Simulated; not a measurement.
# As: one cell under several functionals, part 2 of 2

Aim: hold the geometry of As and change the functional (LDA, r²SCAN, PBE), with LAPW and PAW, to see how pressure and electronic structure move. Some runs scale the volume too.

Several functionals; a Materials Project cell.

## Step 7: r²SCAN, PAW

Input file input.yaml:

```yaml
crystal:
  lattice:
    - [1.8774110887, 1.0839237974, 3.7043351684]
    - [-1.8774110887, 1.0839237974, 3.7043351684]
    - [0.0, -2.1678475948, 3.7043351684]
  atoms:
    - { symbol: As, position: [0.22443359, 0.22443359, 0.22443359] }
    - { symbol: As, position: [0.77556641, 0.77556641, 0.77556641] }
kpoints:
  mp_grid: { grid: [12, 12, 12] }
  band_path:
    path:
      - [0.0, 0.0, 0.0]
      - [0.5, 0.5, 0.5]
      - [0.776253106, 0.223746894, 0.5]
      - [0.5, -0.223746894, 0.223746894]
      - [0.5, 0.0, 0.0]
      - [0.0, 0.0, 0.0]
      - [0.361873447, -0.361873447, 0.0]
      - [0.638126553, 0.0, 0.361873447]
      - [0.5, 0.0, 0.5]
    npoints: 5
scf:
  occupations: { method: fermi_dirac, width: 0.05 }
hamiltonian:
  xc: r2scan
  pseudopotentials: { kind: paw }
output:
  forces: true
  stress: true
  eigenvalues: true
  efg: { contact_densities: true }
  write_density: true
  write_potential: true
  elf: true
  volumetric_format: npy
```

Command:

```sh
> dft run input.yaml --threads 1 --pin off --max-ram 2048MiB --backend cpu --events-out ev --progress --plain --runs-dir out
```

The program printed (excerpt; [...] marks lines left out):

```text
[...]
Pseudopotentials: kind: paw
Pseudopotential: As, paw, valence charge 15, recommended cutoff 500 eV (meta_gga)
Functional definition: r2SCAN
[...]
Crystal: 2 atoms, lattice volume = 45.229 Å³
Basis set: ecut = 500 eV, 1135 PW (Γ), exchange–correlation on 128×128×128 points (64 copies of the dense FFT grid, shifted against one another)
Bands: 19, of which v1, the nominal top of the filled ones, is band 15 counted from 1 (14 counted from 0)
Symmetry: 12 space group operations
Space group: R-3m (ITA 166), of the structure as read, at distance tolerance 3.6e-5 Å
k-points: 189 of 1728
[...]
SCF iter   1: F=—  HF=-9729.127975 eV  |F-HF|=—  |Δ(HF+E_count)|=         —  Δρ=3.83e-3  dr2=6.59e-3  dr2_τ=2.61e-3  ethr=1.77e-3  ⟨swp⟩=5.6  Hψ=17093  notcnv=0
[...]
  atom   1  As     0.00000000    -0.00000000    -0.05566481
  atom   2  As     0.00000000     0.00000000     0.05566481
[...]
--- Stress (GPa, compression-positive) ---
       -0.072028      -0.000000      -0.000000
       -0.000000      -0.072028      -0.000000
       -0.000000      -0.000000       0.238423
  P = ⅓ Tr σ = 0.0315 GPa (0.315 kbar)
--- PAW observables at the nuclei: V_zz in 10²¹ V/m², potentials from the cell's mean, atoms counted from 1 ---
  atom   1  As V_zz =    -7.097450   η = 0.0000   by run symmetry: allowed
            electrostatic potential = -4515.126627 V   contact ρ = 235318.757768 e/Å³
  atom   2  As V_zz =    -7.097450   η = 0.0000   by run symmetry: allowed
            electrostatic potential = -4515.126627 V   contact ρ = 235318.757768 e/Å³
--- Band table (eV; the first three rows and the last of 189) ---
  k-point 0: bands = ["-27.2010", "-27.2010", "-27.1541", "-27.1541", "-27.1139", "-27.0807", "-27.0807", "-27.0625", "-27.0367", "-27.0367", "-5.5813", "3.5601", "7.1078", "7.8757", "7.8757", "11.4960", "12.7496", "12.7496", "17.5821"]
[...]
```

Run time: 22 s. Hardware: 1 thread of Arm Neoverse V2, shared host.

Read from it: pressure 0.03 GPa; no gap; largest force 0.056 eV/Å; Vzz As1 -7.10 (η = 0.00) (10²¹ V/m²).

## Step 8: r²SCAN, LAPW, volume × 0.96

Input file input.yaml:

```yaml
crystal:
  lattice:
    - [1.8520375581, 1.0692743828, 3.6542704479]
    - [-1.8520375581, 1.0692743828, 3.6542704479]
    - [0.0, -2.1385487655, 3.6542704479]
  atoms:
    - { symbol: As, position: [0.22443359, 0.22443359, 0.22443359] }
    - { symbol: As, position: [0.77556641, 0.77556641, 0.77556641] }
kpoints:
  mp_grid: { grid: [12, 12, 12] }
scf:
  occupations: { method: fermi_dirac, width: 0.05 }
hamiltonian:
  xc: r2scan
  pseudopotentials: { kind: all_electron, lapw: { basis_error: 0.0005 } }
output:
  forces: true
  stress: true
  eigenvalues: true
```

Command:

```sh
> dft run input.yaml --threads 1 --pin off --max-ram 2048MiB --backend cpu --events-out ev --progress --plain --runs-dir out
```

The program printed (excerpt; [...] marks lines left out):

```text
LAPW: plane waves up to 9.194 Å⁻¹, error target 5.0e-4 eV per atom; small_component_spin mean_spin; As in spheres of 1.243 Å, 23 of its electrons in bands, Dirac shells []
[...]
[... 3 set-up lines as earlier in the session ...]
[...]
Crystal: 2 atoms, lattice volume = 43.420 Å³
Basis set: ecut = 322.07971385808116 eV, 593 PW (Γ), FFT grids on a1−a3, a2−a3, a3, exchange–correlation at level 3
Bands: 28, of which v1, the nominal top of the filled ones, is band 23 counted from 1 (22 counted from 0)
[... 1 set-up line as earlier in the session ...]
Space group: R-3m (ITA 166), of the structure as read, at distance tolerance 3.5e-5 Å
k-points: 189 of 1728
[...]
SCF iter   1: F=—  HF=-123068.984544 eV  |F-HF|=—  |Δ(HF+E_count)|=         —  Δρ=2.15e-2  dr2=1.69e-1  dr2_τ=5.11e-2  ethr=3.66e-4  ⟨swp⟩=2.8  Hψ=33108  notcnv=0
[...]
the basis was enlarged: its passes take 964.0 KiB over the memory plan, 1 of 1 planned eigensolver slots
[...]
SCF iter   8: F=-123069.047913 eV  HF=-123069.047913 eV  |F-HF|=1.09e-7  |Δ(HF+E_count)|=   1.21e-6  Δρ=1.73e-5  dr2=9.17e-8  dr2_τ=1.17e-8  ethr=4.18e-9  ⟨swp⟩=3.0  Hψ=15594  notcnv=0
[...]
SCF converged after 8 iterations
Free energy (F): -123069.047913 eV
[...]
E sigma→0 (E₀):  -123069.047271 eV
Entropy (-TS):   -0.001284 eV (-0.642 meV/atom)
Fermi energy:    11.446847 eV
[...]
--- Forces (eV/Å), atoms counted from 1 ---
  atom   1  As     0.00000000     0.00000000     0.24235888
  atom   2  As     0.00000000    -0.00000000    -0.24235888
[...]
--- Stress (GPa, compression-positive) ---
        3.559277       0.000000      -0.000000
        0.000000       3.559277      -0.000000
        0.000000      -0.000000       2.676270
  P = ⅓ Tr σ = 3.2649 GPa (32.649 kbar)
--- Band table (eV; the first three rows and the last of 189) ---
[...]
```

Run time: 54 s. Hardware: 1 thread of Arm Neoverse V2, shared host.

In short: pressure 3.26 GPa; no gap; largest force 0.242 eV/Å.

## Step 9: r²SCAN, PAW, volume × 0.96

input.yaml, as its differences from that of step 8:

```diff
@@ -14,3 +14,3 @@
   xc: r2scan
-  pseudopotentials: { kind: all_electron, lapw: { basis_error: 0.0005 } }
+  pseudopotentials: { kind: paw }
 output:
@@ -19 +19,2 @@
   eigenvalues: true
+  efg: { contact_densities: true }
```

Command:

```sh
> dft run input.yaml --threads 1 --pin off --max-ram 2048MiB --backend cpu --events-out ev --progress --plain --runs-dir out
```

The program printed (excerpt; [...] marks lines left out):

```text
[...]
[... 3 set-up lines as earlier in the session ...]
[...]
Crystal: 2 atoms, lattice volume = 43.420 Å³
Basis set: ecut = 500 eV, 1117 PW (Γ), exchange–correlation on 128×128×128 points (64 copies of the dense FFT grid, shifted against one another)
Bands: 19, of which v1, the nominal top of the filled ones, is band 15 counted from 1 (14 counted from 0)
[... 2 set-up lines as earlier in the session ...]
k-points: 189 of 1728
[...]
SCF iter   1: F=—  HF=-9729.107180 eV  |F-HF|=—  |Δ(HF+E_count)|=         —  Δρ=4.01e-3  dr2=7.18e-3  dr2_τ=3.01e-3  ethr=1.77e-3  ⟨swp⟩=5.6  Hψ=17180  notcnv=0
[...]
  atom   1  As     0.00000000     0.00000000     0.24145767
  atom   2  As     0.00000000    -0.00000000    -0.24145767
[...]
--- Stress (GPa, compression-positive) ---
        3.519000       0.000000       0.000000
        0.000000       3.519000      -0.000000
        0.000000      -0.000000       2.641872
  P = ⅓ Tr σ = 3.2266 GPa (32.266 kbar)
--- PAW observables at the nuclei: V_zz in 10²¹ V/m², potentials from the cell's mean, atoms counted from 1 ---
  atom   1  As V_zz =    -7.161522   η = 0.0000   by run symmetry: allowed
            electrostatic potential = -4515.774213 V   contact ρ = 235317.759799 e/Å³
  atom   2  As V_zz =    -7.161522   η = 0.0000   by run symmetry: allowed
            electrostatic potential = -4515.774213 V   contact ρ = 235317.759799 e/Å³
--- Band table (eV; the first three rows and the last of 189) ---
  k-point 0: bands = ["-26.6168", "-26.6168", "-26.5632", "-26.5632", "-26.5211", "-26.4800", "-26.4800", "-26.4622", "-26.4315", "-26.4315", "-5.3045", "4.3960", "7.6035", "8.4483", "8.4483", "12.1778", "13.4763", "13.4763", "18.2341"]
[...]
```

Wall time 18 s (1 thread of Arm Neoverse V2, shared host).

In short: pressure 3.23 GPa; no gap; largest force 0.241 eV/Å; Vzz As1 -7.16 (η = 0.00) (10²¹ V/m²).

## Step 10: PBE, LAPW

Input file input.yaml:

```yaml
crystal:
  lattice:
    - [1.8774110887, 1.0839237974, 3.7043351684]
    - [-1.8774110887, 1.0839237974, 3.7043351684]
    - [0.0, -2.1678475948, 3.7043351684]
  atoms:
    - { symbol: As, position: [0.22443359, 0.22443359, 0.22443359] }
    - { symbol: As, position: [0.77556641, 0.77556641, 0.77556641] }
kpoints:
  mp_grid: { grid: [12, 12, 12] }
  band_path:
    path:
      - [0.0, 0.0, 0.0]
      - [0.5, 0.5, 0.5]
      - [0.776253106, 0.223746894, 0.5]
      - [0.5, -0.223746894, 0.223746894]
      - [0.5, 0.0, 0.0]
      - [0.0, 0.0, 0.0]
      - [0.361873447, -0.361873447, 0.0]
      - [0.638126553, 0.0, 0.361873447]
      - [0.5, 0.0, 0.5]
    npoints: 5
scf:
  occupations: { method: fermi_dirac, width: 0.05 }
hamiltonian:
  xc: pbe
  pseudopotentials: { kind: all_electron, lapw: { basis_error: 0.0005 } }
output:
  forces: true
  stress: true
  eigenvalues: true
```

Command:

```sh
> dft run input.yaml --threads 1 --pin off --max-ram 2048MiB --backend cpu --events-out ev --progress --plain --runs-dir out
```

The program printed (excerpt; [...] marks lines left out):

```text
LAPW: plane waves up to 9.033 Å⁻¹, error target 5.0e-4 eV per atom; small_component_spin mean_spin; As in spheres of 1.260 Å, 23 of its electrons in bands, Dirac shells []
[...]
[... 2 set-up lines as earlier in the session ...]
Functional definition: PBE
[...]
Crystal: 2 atoms, lattice volume = 45.229 Å³
Basis set: ecut = 310.87372244908863 eV, 593 PW (Γ), FFT grids on a1−a3, a2−a3, a3, exchange–correlation at level 2
Bands: 28, of which v1, the nominal top of the filled ones, is band 23 counted from 1 (22 counted from 0)
[... 2 set-up lines as earlier in the session ...]
k-points: 189 of 1728
[...]
SCF iter   1: F=—  HF=-123047.858644 eV  |F-HF|=—  |Δ(HF+E_count)|=         —  Δρ=1.95e-2  dr2=1.37e-1  ethr=2.96e-4  ⟨swp⟩=2.9  Hψ=34092  notcnv=0
[...]
the basis was enlarged: its passes take 396.5 KiB over the memory plan, 1 of 1 planned eigensolver slots
[...]
SCF iter  10: F=-123047.847316 eV  HF=-123047.847316 eV  |F-HF|=3.93e-9  |Δ(HF+E_count)|=   8.47e-8  Δρ=3.85e-6  dr2=1.41e-8  ethr=2.60e-10  ⟨swp⟩=3.0  Hψ=16052  notcnv=0
[...]
NSCF: frozen V_eff on 41 k-points
SCF converged after 10 iterations
Free energy (F): -123047.847316 eV
[...]
E sigma→0 (E₀):  -123047.846407 eV
Entropy (-TS):   -0.001817 eV (-0.908 meV/atom)
Fermi energy:    10.777977 eV
[...]
--- Forces (eV/Å), atoms counted from 1 ---
  atom   1  As     0.00000000    -0.00000000     0.23824827
  atom   2  As     0.00000000     0.00000000    -0.23824827
[...]
--- Stress (GPa, compression-positive) ---
        2.066462      -0.000000      -0.000000
       -0.000000       2.066462       0.000000
       -0.000000      -0.000000       1.235082
  P = ⅓ Tr σ = 1.7893 GPa (17.893 kbar)
--- Band table (eV; the first three rows and the last of 189) ---
[...]
```

Wall time 59 s (1 thread of Arm Neoverse V2, shared host).

Result: pressure 1.79 GPa; no gap; largest force 0.238 eV/Å.

## Step 11: PBE, PAW

input.yaml, as its differences from that of step 10:

```diff
@@ -26,3 +26,3 @@
   xc: pbe
-  pseudopotentials: { kind: all_electron, lapw: { basis_error: 0.0005 } }
+  pseudopotentials: { kind: paw }
 output:
@@ -31 +31,2 @@
   eigenvalues: true
+  efg: { contact_densities: true }
```

Command:

```sh
> dft run input.yaml --threads 1 --pin off --max-ram 2048MiB --backend cpu --events-out ev --progress --plain --runs-dir out
```

The program printed (excerpt; [...] marks lines left out):

```text
[...]
[... 3 set-up lines as earlier in the session ...]
[...]
Crystal: 2 atoms, lattice volume = 45.229 Å³
Basis set: ecut = 420 eV, 895 PW (Γ), exchange–correlation on 60×60×60 points (8 copies of the dense FFT grid, shifted against one another)
Bands: 19, of which v1, the nominal top of the filled ones, is band 15 counted from 1 (14 counted from 0)
[... 2 set-up lines as earlier in the session ...]
k-points: 189 of 1728
[...]
SCF iter   1: F=—  HF=-9712.266210 eV  |F-HF|=—  |Δ(HF+E_count)|=         —  Δρ=1.60e-3  dr2=8.79e-4  ethr=1.77e-3  ⟨swp⟩=5.8  Hψ=17041  notcnv=0
[...]
  atom   1  As     0.00000000     0.00000000     0.24052782
  atom   2  As    -0.00000000    -0.00000000    -0.24052782
[...]
--- Stress (GPa, compression-positive) ---
        2.063580      -0.000000      -0.000000
       -0.000000       2.063580      -0.000000
        0.000000      -0.000000       1.228681
  P = ⅓ Tr σ = 1.7853 GPa (17.853 kbar)
--- PAW observables at the nuclei: V_zz in 10²¹ V/m², potentials from the cell's mean, atoms counted from 1 ---
  atom   1  As V_zz =    -5.861742   η = 0.0000   by run symmetry: allowed
            electrostatic potential = -4514.731534 V   contact ρ = 235523.310559 e/Å³
  atom   2  As V_zz =    -5.861742   η = 0.0000   by run symmetry: allowed
            electrostatic potential = -4514.731534 V   contact ρ = 235523.310559 e/Å³
--- Band table (eV; the first three rows and the last of 189) ---
  k-point 0: bands = ["-26.2426", "-26.2426", "-26.2009", "-26.2009", "-26.1662", "-26.1342", "-26.1342", "-26.1189", "-26.0905", "-26.0905", "-4.7724", "3.8155", "7.3836", "8.1877", "8.1877", "11.4746", "12.7721", "12.7721", "17.2608"]
[...]
```

Run time: 11 s. Hardware: 1 thread of Arm Neoverse V2, shared host.

Result: pressure 1.79 GPa; no gap; largest force 0.241 eV/Å; Vzz As1 -5.86 (η = 0.00) (10²¹ V/m²).

## Step 12: Comparison

| run | pressure (GPa) | largest force (eV/Å) | Vzz As1 (10²¹ V/m²) | SCF cycles, all passes |
| --- | --- | --- | --- | --- |
| LDA, LAPW | -2.94 | 0.051 | – | 9 |
| LDA, PAW | -2.95 | 0.051 | -5.43 | 7 |
| LDA, LAPW, volume × 1.04 | -5.28 | 0.212 | – | 9 |
| LDA, PAW, volume × 1.04 | -5.29 | 0.212 | -5.34 | 7 |
| r²SCAN, LAPW | 0.06 | 0.056 | – | 8 |
| r²SCAN, PAW | 0.03 | 0.056 | -7.10 | 6 |
| r²SCAN, LAPW, volume × 0.96 | 3.26 | 0.242 | – | 8 |
| r²SCAN, PAW, volume × 0.96 | 3.23 | 0.241 | -7.16 | 7 |
| PBE, LAPW | 1.79 | 0.238 | – | 10 |
| PBE, PAW | 1.79 | 0.241 | -5.86 | 7 |

## Step 13: Summary of results

This closing draws on all 2 parts.

```
                             quantity      value
                 pressure, LDA (LAPW)  -2.94 GPa
              pressure, r²SCAN (LAPW)   0.06 GPa
                 pressure, PBE (LAPW)   1.79 GPa
   pressure, LDA, LAPW, volume × 1.04  -5.28 GPa
pressure, r²SCAN, LAPW, volume × 0.96   3.26 GPa
```

What this shows: At the same cell the pressure rises in the order LDA (-2.9 GPa) < r²SCAN (0.1 GPa) < PBE (1.8 GPa) (LAPW): the lower it is, the smaller the cell that the functional wants. A straight line through the two r²SCAN volumes puts zero pressure near 22.63 Å³/atom. Over the pairs set side by side here (LDA, LDA, r²SCAN, r²SCAN, PBE), PAW stays within 0.04 GPa of LAPW.
